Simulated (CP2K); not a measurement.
# C2F4O (trifluoroacetyl fluoride) at PM3

Aim: the energy change on altering one bond length of C2F4O (trifluoroacetyl fluoride) at PM3, from 2 runs. 

The results are computed with CP2K 2026.2.

1 further run of the same task is left out (set aside as unsound or not needed).

## Step 1: The system as given

C2F4O: 7 atoms, total charge 0, spin state singlet. As SMILES, `O=C(F)C(F)(F)F`. The coordinates come from a PBE0-D4/def2-TZVP relaxation.

Bond lengths: O1–C2 1.172 Å, C2–F3 1.326 Å, C2–C4 1.542 Å, C4–F5 1.330 Å, C4–F6 1.330 Å, C4–F7 1.318 Å. Angles: O1–C2–F3 124.0°, O1–C2–C4 126.4°, F3–C2–C4 109.5°, C2–C4–F5 109.8°, C2–C4–F6 109.8°, C2–C4–F7 110.2°, F5–C4–F6 108.7°, F5–C4–F7 109.1°, F6–C4–F7 109.1°.

## Step 2: The energy at PM3

Contents of job.inp:

```
&GLOBAL
   PROJECT_NAME job
   RUN_TYPE ENERGY
   PRINT_LEVEL MEDIUM
&END GLOBAL
&FORCE_EVAL
   METHOD Quickstep
   &DFT
      CHARGE 0
      MULTIPLICITY 1
      &QS
         METHOD PM3
         EPS_DEFAULT 1.0E-10
         &SE
            &COULOMB
               CUTOFF [angstrom] 50
               RC_RANGE [angstrom] 0
            &END COULOMB
            &EXCHANGE
               CUTOFF [angstrom] 50
               RC_RANGE [angstrom] 0
            &END EXCHANGE
         &END SE
      &END QS
      &POISSON
         PERIODIC NONE
         POISSON_SOLVER ANALYTIC
      &END POISSON
      &SCF
         SCF_GUESS ATOMIC
         EPS_SCF 1.0E-06
         MAX_SCF 80
         ADDED_MOS 2
         &DIAGONALIZATION
            ALGORITHM STANDARD
         &END DIAGONALIZATION
         &MIXING
            METHOD DIRECT_P_MIXING
            ALPHA 0.4
         &END MIXING
      &END SCF
      &PRINT
         &MOMENTS
            PERIODIC F
            REFERENCE COM
            MAX_MOMENT 1
         &END MOMENTS
         &MO ON
            ENERGIES T
            OCCUPATION_NUMBERS T
            NDIGITS 6
            &EACH
               QS_SCF 0
            &END EACH
            ADD_LAST NUMERIC
         &END MO
         &HIRSHFELD OFF
         &END HIRSHFELD
      &END PRINT
   &END DFT
   &SUBSYS
      &CELL
         ABC [angstrom] 10.4 10.9 10.2
         PERIODIC NONE
      &END CELL
      &COORD
         O      1.061180    -1.396170     0.701140
         C      0.088980    -0.798110     0.435150
         F     -1.136840    -1.201010     0.739860
         C      0.018150     0.551850    -0.306440
         F     -0.697880     0.418270    -1.418740
         F     -0.564330     1.461580     0.468830
         F      1.230750     0.963590    -0.619810
      &END COORD
      &TOPOLOGY
         &CENTER_COORDINATES
         &END CENTER_COORDINATES
      &END TOPOLOGY
   &END SUBSYS
&END FORCE_EVAL
```

Run with:

```
$ OMP_NUM_THREADS=1 cp2k.psmp -i job.inp > job.out 2>&1
```

The log of the run:

```text
CP2K| version string:                                       CP2K version 2026.2
[...]
 GLOBAL| Method name                                                        CP2K
[...]
 GLOBAL| Run type                                                         ENERGY
[...]
                             - Atoms:                                          7
[...]
                             - Spherical basis functions:                     28
[...]
 Number of electrons:                                                         42
[...]
     1 P_Mix/Diag. 0.40E+00    0.0     0.62707727       -77.9245730941 -7.79E+01
[...]
    16 DIIS/Diag.  0.48E-06    0.0     0.00000080       -84.2552171219 -2.83E-11
  *** SCF run converged in    16 steps ***
  Core-core repulsion energy [eV]:                           4247.49984120126555
  Core Hamiltonian energy [eV]:                             -3920.19698916995412
  Two-electron integral energy [eV]:                        -5240.00781410375839
  Electronic energy [eV]:                                   -6540.20089622183332
  Total energy [eV]:                                        -2292.70105502056776
  Atomic reference energy [eV]:                              2282.55101280916597
  Heat of formation [kcal/mol]:                              -234.06555245679007
[...]
 SE_DIPOLE| Moment [Debye]          0.30716990      -0.17145117       0.07555848
 SE_DIPOLE| Derivative [a.u.]       0.00000000       0.00000000       0.00000000
 ENERGY| Total FORCE_EVAL ( QS ) energy [hartree]            -84.255217121865172
[...]
```

Wall time 0.26 s (1 thread of Arm Neoverse V1, shared host).

## Step 3: The distorted shape at the same level

Contents of run.inp:

```
&global
 project run
 run_type ENERGY
 print_level MEDIUM
&end global

&force_eval
 method Quickstep
 &dft
  charge 0
  multiplicity 1
  &qs
   method PM3
   eps_default 1.0E-10
   &se
    &coulomb
     cutoff [angstrom] 50
     rc_range [angstrom] 0
    &end coulomb
    &exchange
     cutoff [angstrom] 50
     rc_range [angstrom] 0
    &end exchange
   &end se
  &end qs
  &poisson
   periodic NONE
   poisson_solver ANALYTIC
  &end poisson
  &scf
   scf_guess ATOMIC
   eps_scf 1.0E-06
   max_scf 80
   added_mos 2
   &diagonalization
    algorithm STANDARD
   &end diagonalization
   &mixing
    method DIRECT_P_MIXING
    alpha 0.4
   &end mixing
  &end scf
  &print
   &moments
    periodic F
    reference COM
    max_moment 1
   &end moments
   &mo ON
    energies T
    occupation_numbers T
    ndigits 6
    &each
     qs_scf 0
    &end each
    add_last NUMERIC
   &end mo
   &hirshfeld OFF
   &end hirshfeld
  &end print
 &end dft
 &subsys
  &cell
   abc [angstrom] 10.7 10.9 10.2
   periodic NONE
  &end cell
  &coord
   O      0.697396    -1.519693     0.795152
   C     -0.274804    -0.921633     0.529162
   F     -1.500624    -1.324533     0.833872
   C     -0.345634     0.428327    -0.212428
   F     -1.061664     0.294747    -1.324728
   F     -0.928114     1.338057     0.562842
   F      1.230750     0.963590    -0.619810
  &end coord
  &topology
   &center_coordinates
   &end center_coordinates
  &end topology
 &end subsys
&end force_eval
```

Run with:

```
$ OMP_NUM_THREADS=1 cp2k.psmp -i run.inp > run.out 2>&1
```

The log of the run:

```text
CP2K| version string:                                       CP2K version 2026.2
[...]
 GLOBAL| Method name                                                        CP2K
[...]
 GLOBAL| Run type                                                         ENERGY
[...]
                             - Atoms:                                          7
[...]
                             - Spherical basis functions:                     28
[...]
 Number of electrons:                                                         42
[...]
     1 P_Mix/Diag. 0.40E+00    0.0     0.62921528       -78.1602784644 -7.82E+01
[...]
    19 DIIS/Diag.  0.25E-06    0.0     0.00000076       -84.1830235008 -4.65E-11
  *** SCF run converged in    19 steps ***
  Core-core repulsion energy [eV]:                           4113.58237078874845
  Core Hamiltonian energy [eV]:                             -3915.51857608769251
  Two-electron integral energy [eV]:                        -4977.60072277177642
  Electronic energy [eV]:                                   -6404.31893747358117
  Total energy [eV]:                                        -2290.73656668483181
  Atomic reference energy [eV]:                              2282.55101280916597
  Heat of formation [kcal/mol]:                              -188.76337163606766
[...]
 SE_DIPOLE| Moment [Debye]          1.30929056       0.14715776      -0.17160272
 SE_DIPOLE| Derivative [a.u.]       0.00000000       0.00000000       0.00000000
 ENERGY| Total FORCE_EVAL ( QS ) energy [hartree]            -84.183023500765586
[...]
```

Wall time 0.28 s (1 thread of Arm Neoverse V1, shared host).

## Step 4: Summary of results

At PM3:

```
                                                         quantity            value
                                        first shape: total energy     -84.25522 Eh
                                       first shape: dipole moment           0.36 D
                                         first shape: HOMO energy        -12.89 eV
                                         first shape: LUMO energy         -0.65 eV
                                       first shape: HOMO–LUMO gap         12.24 eV
                                   first shape: heat of formation  -234.1 kcal/mol
                                    distorted shape: total energy     -84.18302 Eh
                                   distorted shape: dipole moment           1.33 D
                                     distorted shape: HOMO energy        -13.04 eV
                                     distorted shape: LUMO energy         -1.44 eV
                                   distorted shape: HOMO–LUMO gap         11.59 eV
                               distorted shape: heat of formation  -188.8 kcal/mol
energy change with the C4–F7 bond stretched from 1.318 to 1.714 Å         1.964 eV
```

**Reading.** With the C4–F7 bond stretched from 1.318 to 1.714 Å the energy rises by 1.96 eV (190 kJ/mol). The first shape isn't relaxed at this level, so the change isn't measured from a minimum.
